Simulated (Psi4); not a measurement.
**CdH2 (SMILES [H][Cd][H]): r2SCAN/def2-SVPD (core potential, sweep point 2)**

Aim: the vertical electron affinity of CdH2 at r2SCAN/def2-SVPD (core potential, sweep point 2), from 2 runs. The job is set up through a Python script.

Program for the calculation: Psi4 1.11.

## 1. The system as given

CdH2: 3 atoms, total charge 0, spin state singlet. SMILES: `[H][Cd][H]`. The shape comes from GFN2-xTB, which is rough for such elements, and wasn't checked as a minimum.

Bond lengths: Cd1–H2 1.657 Å, Cd1–H3 1.658 Å. Angles: H2–Cd1–H3 180.0°.

## 2. The energy at r2SCAN/def2-SVPD (core potential, sweep point 2)

job.py

```python
import psi4

psi4.set_memory('1600 MB')
psi4.set_num_threads(1)
psi4.set_output_file('output.dat', False)

geom = psi4.geometry("""
Cd     0.000260     0.000150     0.000510
H     -0.017450    -0.021530     1.657160
H      0.017190     0.021380    -1.657670
symmetry c1
""")

psi4.set_options({
    'basis': 'def2-SVPD',
    'reference': 'rks',
    'puream': True,
    'scf_type': 'pk',
    'dft_radial_points': 99,
    'dft_spherical_points': 590,
})

E, wfn = psi4.energy('r2scan', molecule=geom, return_wfn=True)
print(f'total energy {E:.8f} hartree = {E * 27.211386:.5f} eV')
```

Command:

```bash
$ python job.py
```

output.dat:

```text
[...]
    !!!  WARNING: ECP capability is in beta. Please check occupations closely.  !!!
[...]
  Running in c1 symmetry.
[...]
  Nuclear repulsion =   12.928998111972909
[...]
  Multiplicity = 1
[...]
  Nalpha       = 11
  Nbeta        = 11
[...]
    Number of basis functions: 50
[...]
   @RKS iter   1:  -168.90995322672424   -5.82249e-01   3.96776e-03 ADIIS/DIIS
[...]
   @RKS iter   6:  -168.94392657621452   -8.61365e-08   8.30669e-07 DIIS
[...]
    Orbital Energies [Eh]
    ---------------------
    Doubly Occupied:
       1A     -4.124334     2A     -2.630759     3A     -2.630759
       4A     -2.626694     5A     -0.513803     6A     -0.482321
       7A     -0.482321     8A     -0.479299     9A     -0.479299
      10A     -0.306110    11A     -0.255440
[...]
  @RKS Final Energy:  -168.94392657621452
   => Energetics <=
    Nuclear Repulsion Energy =             12.9289981119729092
    One-Electron Energy =                -323.5302075554278076
    Two-Electron Energy =                 157.8354171620790680
    DFT Exchange-Correlation Energy =     -16.1781342948387135
    Empirical Dispersion Energy =           0.0000000000000000
    VV10 Nonlocal Energy =                  0.0000000000000000
    Total Energy =                       -168.9439265762145226
[...]
 Multipole Moments:
 ------------------------------------------------------------------------------------
     Multipole            Electronic (a.u.)      Nuclear  (a.u.)        Total (a.u.)
 ------------------------------------------------------------------------------------
 L = 1.  Multiply by 2.5417464519 to convert [e a0] to [Debye]
 Dipole X            :         -0.0017779            0.0013761           -0.0004018
 Dipole Y            :          0.0035916           -0.0023383            0.0012533
 Dipole Z            :          0.0000001            0.0000000            0.0000001
 Magnitude           :                                                    0.0013161
[...]
```

Standard output:

```text
total energy -168.94392658 hartree = -4597.19840 eV
```

Run time: 6 s. Hardware: 1 thread of Intel Xeon Platinum 8488C (Sapphire Rapids), shared host; peak memory 0.8 GiB.

## 3. The doublet anion at the same level

cdh2.py

```python
import psi4

psi4.set_memory(1600000000)
psi4.set_num_threads(1)
psi4.set_output_file('psi4.out', False)

molecule = psi4.geometry("""
-1 2
Cd     0.000260     0.000150     0.000510
H     -0.017450    -0.021530     1.657160
H      0.017190     0.021380    -1.657670
symmetry c1
""")

psi4.set_options({
    'basis': 'def2-SVPD',
    'reference': 'uks',
    'puream': True,
    'scf_type': 'pk',
    'dft_radial_points': 99,
    'dft_spherical_points': 590,
    'maxiter': 150,
})

result, w = psi4.energy("r2scan", molecule=molecule, return_wfn=True)
print('E =', round(result, 9))
```

Command:

```bash
$ python cdh2.py
```

psi4.out:

```text
[...]
    !!!  WARNING: ECP capability is in beta. Please check occupations closely.  !!!
[...]
  Running in c1 symmetry.
[...]
  Nuclear repulsion =   12.928998111972909
[...]
  Multiplicity = 2
[...]
  Nalpha       = 12
  Nbeta        = 11
[...]
    Number of basis functions: 50
[...]
   @UKS iter   1:  -168.83961065031016   -5.11906e-01   5.52242e-03 DIIS/ADIIS
[...]
   @UKS iter   9:  -168.92010810790430   -8.42971e-09   3.86648e-07 DIIS
[...]
   @S^2 Observed:                7.545597472E-01
[...]
    Orbital Energies [Eh]
    ---------------------
    Alpha Occupied:
       1A     -3.912635     2A     -2.420335     3A     -2.417444
       4A     -2.414261     5A     -0.306907     6A     -0.271264
       7A     -0.267816     8A     -0.267675     9A     -0.266152
      10A     -0.114059    11A     -0.067217    12A      0.096412
    Alpha Virtual:
      13A      0.119461    14A      0.177754    15A      0.230799
      16A      0.239055    17A      0.308490    18A      0.317859
      19A      0.326421    20A      0.335736    21A      0.382312
      22A      0.440053    23A      0.443012    24A      0.522226
      25A      0.597268    26A      0.699342    27A      0.700749
[...]
  @UKS Final Energy:  -168.92010810790430
   => Energetics <=
    Nuclear Repulsion Energy =             12.9289981119729092
    One-Electron Energy =                -328.0776256878800723
    Two-Electron Energy =                 162.5412918085712590
    DFT Exchange-Correlation Energy =     -16.3127723405684186
    Empirical Dispersion Energy =           0.0000000000000000
    VV10 Nonlocal Energy =                  0.0000000000000000
    Total Energy =                       -168.9201081079042979
[...]
 Multipole Moments:
 ------------------------------------------------------------------------------------
     Multipole            Electronic (a.u.)      Nuclear  (a.u.)        Total (a.u.)
 ------------------------------------------------------------------------------------
 L = 1.  Multiply by 2.5417464519 to convert [e a0] to [Debye]
 Dipole X            :         -0.0016164            0.0013761           -0.0002403
 Dipole Y            :          0.0037986           -0.0023383            0.0014603
 Dipole Z            :          0.0004862            0.0000000            0.0004862
 Magnitude           :                                                    0.0015578
[...]
```

Standard output:

```text
E = -168.920108108
```

Wall time 9.9 s (1 thread of Intel Xeon Platinum 8488C (Sapphire Rapids), shared host); peak memory 0.8 GiB.

## 4. Summary of results

At r2SCAN/def2-SVPD (core potential, sweep point 2):

| quantity | value |
| --- | --- |
| singlet CdH2: total energy | -168.94393 Eh |
| singlet CdH2: dipole moment | 0.00 D |
| singlet CdH2: HOMO energy | -6.95 eV |
| singlet CdH2: LUMO energy | -0.97 eV |
| singlet CdH2: HOMO–LUMO gap | 5.98 eV |
| doublet anion: total energy | -168.92011 Eh |
| doublet anion: HOMO energy (highest over α and β) | 2.62 eV |
| doublet anion: LUMO energy (lowest over α and β) | 3.25 eV |
| doublet anion: ⟨S²⟩ | 0.755 |
| vertical electron affinity (to the doublet anion) | -0.648 eV |

What this shows: The anion lies 0.65 eV (62.5 kJ/mol) above the neutral: the electron isn't bound at this level, and such a value depends on the basis. The HOMO (doublet anion) lies at positive energy, 2.62 eV, as semi-local functionals often give for anions; only total energies tell whether the electron is bound.
